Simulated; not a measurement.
# Ionisation of Ac: one atom, several choices of relativity

One table from this session's results is given with a row withheld; the runs are named, their logs left out.

Program: a radial shooting solver on a logarithmic mesh, Libxc functionals. Level of theory: Kohn-Sham, LDA (Slater exchange, Perdew-Wang correlation), spin-unpolarised, spherical densities. These are calculated values, not measurements, unless marked.

## The atom as given

* element: actinium (Z = 89)
* charge: 0
* electrons: 89
* configuration: [Rn] 6d1 7s2
* ion: Ac⁺, [Rn] 7s2
* choices: non-relativistic; scalar-relativistic; Dirac, 2j+1 shares; Dirac, low j first; scalar-relativistic, finite nucleus; Dirac, 2j+1 shares, finite nucleus; Dirac, c × 2; Dirac, c × 0.85

The first run:

Settings of this run:

```text
Z 89
configuration [Rn] 6d1 7s2 7p0 7d0
relativity non-relativistic
functional lda,pw
spin unpolarised
nucleus point
```

Among the steps run: non-relativistic: Ac.

One table of the session follows, with a row left open; its other results are not shown here.

It belongs to the step «non-relativistic: Ac». Radial moments (bohr):

```
level     <r>  outermost maximum (interpolated)  90 % within  nodes
   5s  0.8024                             0.757         1.13      4
   5p  0.8413                             0.784         1.20      3
   5d  0.9517                             0.855         1.39      2
   6s       ?                                 ?            ?      ?
   6p   2.030                              1.81         2.92      4
   6d   3.157                              2.47         4.88      3
   7s   4.817                              4.19         7.00      6
   7p   6.174                              5.27         9.08      5
```

Estimate the missing values for 6s.

As computed: <r>: 1.795; outermost maximum (interpolated): 1.64; 90 % within: 2.55; nodes: 5. In the column «<r>» it lies between 5d (0.9517) and 6p (2.030).

Caveats from the session: Spin polarisation and multiplet splitting of open shells are left out at every level.

Timing: 16 timed runs behind this needed 0.07 to 0.12 s of wall time each (median 0.1 s), on one thread (processor not recorded).
